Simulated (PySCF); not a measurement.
# C₄H₈Si: core binding energies at several levels of theory, part 3 of 3

PySCF 2.14.0. Atoms count from 0. The steps go on from the part before.

## (10) Core holes by ΔSCF: SCAN, non-relativistic

The job: settings as JSON, then the geometry in Å.

```
{"job": {"kind": "xps", "x2c": false}, "charge": 0, "multiplicity": 1}
Si     1.980693    -0.731732    -0.312809
C      0.238982    -0.531540     0.275255
C     -0.950618    -1.451582     0.188815
C     -0.994980    -0.109222    -0.444453
C     -0.526965     0.688529     0.717162
H      2.482347     0.577931    -0.834605
H      2.019382    -1.748231    -1.410442
H      2.897187    -1.185574     0.777808
H     -0.860552    -2.321088    -0.471895
H     -1.543974    -1.631577     1.097924
H     -1.136956     0.177364    -1.486226
H     -0.069684     1.663070     0.511763
H     -1.093986     0.641784     1.659069
```

With the program's defaults for keys left out, this is: delta-SCF UKS SCAN, pcX-2 on the ionised atom, pcseg-1 elsewhere, non-relativistic.

The log of the run:

```text
ground state, core basis on atom 0 (Si), 156 functions
  cycle   1  E = -446.52977361  |g| = 4.75e-01
  cycle   2  E = -446.48359653  |g| = 5.67e-01
  cycle   3  E = -446.56966269  |g| = 1.01e-01
  cycle   4  E = -446.57205995  |g| = 3.62e-02
  cycle   5  E = -446.57234315  |g| = 1.31e-02
  cycle   6  E = -446.57238677  |g| = 2.96e-03
  cycle   7  E = -446.57238938  |g| = 8.98e-04
  cycle   8  E = -446.57239057  |g| = 1.96e-04
  E(ground) = -446.57095565 Eh
hole in Si 1s of atom 0
  cycle   1  E = -377.81970596  |g| = 4.32e+00
  cycle   2  E = -377.75275056  |g| = 2.18e+00
  cycle   3  E = -378.34542810  |g| = 9.18e-01
  cycle   4  E = -378.78115270  |g| = 4.08e-01
  cycle   5  E = -378.86098590  |g| = 1.43e-01
  cycle   6  E = -378.87014729  |g| = 4.74e-02
  cycle   7  E = -378.87106978  |g| = 2.08e-02
  cycle   8  E = -378.87130767  |g| = 3.59e-03
  cycle   9  E = -378.87131335  |g| = 2.09e-03
  cycle  10  E = -378.87131601  |g| = 2.87e-04
  E(ion) = -378.87692938 Eh   <S^2> = 0.7523   hole on atom = 1.000   binding energy = 1842.048 eV
hole in Si 2p of atom 0
  cycle   1  E = -442.31076380  |g| = 1.23e+00
  cycle   2  E = -442.06508272  |g| = 1.17e+00
  cycle   3  E = -442.53678048  |g| = 3.98e-01
  cycle   4  E = -442.62470041  |g| = 1.36e-01
  cycle   5  E = -442.63280193  |g| = 5.06e-02
  cycle   6  E = -442.63397849  |g| = 2.14e-02
  cycle   7  E = -442.63421745  |g| = 4.14e-03
  cycle   8  E = -442.63422475  |g| = 2.01e-03
  cycle   9  E = -442.63422622  |g| = 3.41e-04
  E(ion) = -442.64419897 Eh   <S^2> = 0.7521   hole on atom = 1.002   binding energy = 106.852 eV
  2p3/2 = 106.655 eV   2p1/2 = 107.271 eV
ground state, core basis on atom 1 (C), 145 functions
  cycle   1  E = -446.53867919  |g| = 4.53e-02
  cycle   2  E = -446.53871886  |g| = 2.12e-02
  cycle   3  E = -446.53879583  |g| = 1.35e-02
  cycle   4  E = -446.53883689  |g| = 5.41e-03
  cycle   5  E = -446.53884554  |g| = 6.70e-04
  cycle   6  E = -446.53884553  |g| = 2.15e-04
  E(ground) = -446.57875599 Eh
hole in C 1s of atom 1
  cycle   1  E = -435.28425000  |g| = 1.53e+00
  cycle   2  E = -434.09259908  |g| = 2.16e+00
  cycle   3  E = -435.79242357  |g| = 4.27e-01
  cycle   4  E = -435.85539824  |g| = 1.93e-01
  cycle   5  E = -435.87114488  |g| = 7.07e-02
  cycle   6  E = -435.87358168  |g| = 1.19e-02
  cycle   7  E = -435.87364406  |g| = 7.54e-03
  cycle   8  E = -435.87367875  |g| = 2.25e-03
  cycle   9  E = -435.87368641  |g| = 1.09e-03
  cycle  10  E = -435.87368733  |g| = 3.29e-04
  E(ion) = -435.91196073 Eh   <S^2> = 0.7749   hole on atom = 1.000   binding energy = 290.258 eV
ground state, core basis on atom 2 (C), 145 functions
  cycle   1  E = -446.53703312  |g| = 3.93e-02
  cycle   2  E = -446.53700079  |g| = 1.77e-02
  cycle   3  E = -446.53700148  |g| = 1.75e-02
  cycle   4  E = -446.53707611  |g| = 2.57e-03
  cycle   5  E = -446.53707837  |g| = 5.83e-04
  cycle   6  E = -446.53707833  |g| = 8.43e-05
  E(ground) = -446.57649215 Eh
hole in C 1s of atom 2
  cycle   1  E = -435.27719365  |g| = 1.51e+00
  cycle   2  E = -434.44312465  |g| = 1.93e+00
  cycle   3  E = -435.79253527  |g| = 3.59e-01
  cycle   4  E = -435.83888332  |g| = 1.38e-01
  cycle   5  E = -435.84759468  |g| = 5.31e-02
  cycle   6  E = -435.84891706  |g| = 1.35e-02
  cycle   7  E = -435.84898166  |g| = 9.53e-03
  cycle   8  E = -435.84903212  |g| = 2.87e-03
  cycle   9  E = -435.84903867  |g| = 1.10e-03
  cycle  10  E = -435.84904021  |g| = 4.51e-04
  E(ion) = -435.88771831 Eh   <S^2> = 0.7712   hole on atom = 1.000   binding energy = 290.856 eV
ground state, core basis on atom 3 (C), 145 functions
  cycle   1  E = -446.53789186  |g| = 4.19e-02
  cycle   2  E = -446.53781763  |g| = 2.57e-02
  cycle   3  E = -446.53789762  |g| = 1.81e-02
  cycle   4  E = -446.53797757  |g| = 3.46e-03
  cycle   5  E = -446.53798130  |g| = 7.17e-04
  cycle   6  E = -446.53798146  |g| = 1.21e-04
  E(ground) = -446.57770724 Eh
hole in C 1s of atom 3
  cycle   1  E = -435.27273992  |g| = 1.52e+00
  cycle   2  E = -434.22201200  |g| = 2.07e+00
  cycle   3  E = -435.78764414  |g| = 3.89e-01
  cycle   4  E = -435.84414248  |g| = 1.48e-01
  cycle   5  E = -435.85224863  |g| = 6.97e-02
  cycle   6  E = -435.85475733  |g| = 1.43e-02
  cycle   7  E = -435.85486292  |g| = 6.59e-03
  cycle   8  E = -435.85489185  |g| = 2.89e-03
  cycle   9  E = -435.85490048  |g| = 1.33e-03
  cycle  10  E = -435.85490174  |g| = 3.16e-04
  E(ion) = -435.89338689 Eh   <S^2> = 0.7751   hole on atom = 1.000   binding energy = 290.735 eV
```

It took 29 s on 1 thread of Intel Xeon Platinum 8488C, shared host; peak memory 0.52 GiB.

The holes in one table. −ε is the ground-state orbital energy:

```tsv
hole	stands for	environment	ΔSCF (eV; 2p as the shell's mean)	−ε (eV)	⟨S²⟩
Si1s on Si0	Si0	silicon bonded to C, 3 H	1842.05	1789.1	0.752
Si2p on Si0	Si0	silicon bonded to C, 3 H	106.86	96.1	0.752
C1s on C1	C1	three-membered-ring carbon	290.26	273.9	0.775
C1s on C2	C2, C4	three-membered-ring carbon	290.86	274.1	0.771
C1s on C3	C3	three-membered-ring carbon	290.74	274.2	0.775
```

Each hole run stands for the others of its class of like atoms.

With the spin-orbit splitting: Si0 2p3/2 106.65, 2p1/2 107.27 eV. The table gives each 2p level as the mean over the whole 2p shell (two parts 2p3/2, one part 2p1/2), which differs a little from the single hole in the log.

## (11) What came out

The summary covers parts 1 to 3.

| quantity | value |
| --- | --- |
| point group | Cs |
| rotational constants (main isotopes) | 8.17, 2.93, 2.52 GHz |
| C1s binding energies, SCAN/pcX-2 | C2 290.96, C3 290.84, C1 290.36 eV |
| Si1s binding energies, SCAN/pcX-2 | Si0 1846.40 eV |
| Si2p binding energies, SCAN/pcX-2 | Si0 106.82 eV |
| C1s binding energies, B3LYP/pcX-2 | C2 291.05, C3 290.92, C1 290.39 eV |
| Si1s binding energies, B3LYP/pcX-2 | Si0 1845.09 eV |
| Si2p binding energies, B3LYP/pcX-2 | Si0 106.82 eV |
| C1s binding energies, PBE0/pcX-2 | C2 290.54, C3 290.44, C1 289.96 eV |
| Si1s binding energies, PBE0/pcX-2 | Si0 1844.22 eV |
| Si2p binding energies, PBE0/pcX-2 | Si0 106.47 eV |
| C1s binding energies, PBE/pcX-2 | C2 290.15, C3 290.09, C1 289.65 eV |
| Si1s binding energies, PBE/pcX-2 | Si0 1843.07 eV |
| Si2p binding energies, PBE/pcX-2 | Si0 106.15 eV |
| C1s binding energies, HF/pcX-2 | C2 290.83, C3 290.53, C1 289.86 eV |
| Si1s binding energies, HF/pcX-2 | Si0 1847.32 eV |
| Si2p binding energies, HF/pcX-2 | Si0 106.28 eV |
| C1s binding energies, SCAN/pcX-1 | C2 290.97, C3 290.84, C1 290.36 eV |
| Si1s binding energies, SCAN/pcX-1 | Si0 1846.47 eV |
| Si2p binding energies, SCAN/pcX-1 | Si0 106.99 eV |
| C1s binding energies, SCAN/def2-TZVP | C2 291.35, C3 291.25, C1 290.79 eV |
| Si1s binding energies, SCAN/def2-TZVP | Si0 1850.26 eV |
| Si2p binding energies, SCAN/def2-TZVP | Si0 107.09 eV |
| C1s binding energies, SCAN/pcX-2, non-relativistic | C2 290.86, C3 290.74, C1 290.26 eV |
| Si1s binding energies, SCAN/pcX-2, non-relativistic | Si0 1842.05 eV |
| Si2p binding energies, SCAN/pcX-2, non-relativistic | Si0 106.86 eV |

**Reading.** Single values in the summary come from the first sound run of each kind (SCAN/pcX-2), which need not be the best level. The start of the PBE0/def2-SVP relaxation was shaken at random by about 0.01 Å, so part of the energy gained, and of the first lengths quoted, undoes that. The optimisation took 9 steps and gained 0.152 eV; among the close pairs (by a distance rule), Si0–H7 changed most, from 1.445 to 1.495 Å. No frequency check was run at this level, so the end point may be a saddle. At SCAN/pcX-2: The C1s levels kept as sound span 0.60 eV, from C1 (three-membered-ring carbon) up to C2 (three-membered-ring carbon). At B3LYP/pcX-2: C2 (three-membered-ring carbon) binds its C1s electron 0.66 eV more tightly than C1 (three-membered-ring carbon). At PBE0/pcX-2: The C1s levels kept as sound span 0.57 eV, from C1 (three-membered-ring carbon) up to C2 (three-membered-ring carbon). At HF/pcX-2: The C1s levels kept as sound span 0.96 eV, from C1 (three-membered-ring carbon) up to C2 (three-membered-ring carbon). At SCAN/def2-TZVP: C2 (three-membered-ring carbon) binds its C1s electron 0.56 eV more tightly than C1 (three-membered-ring carbon).
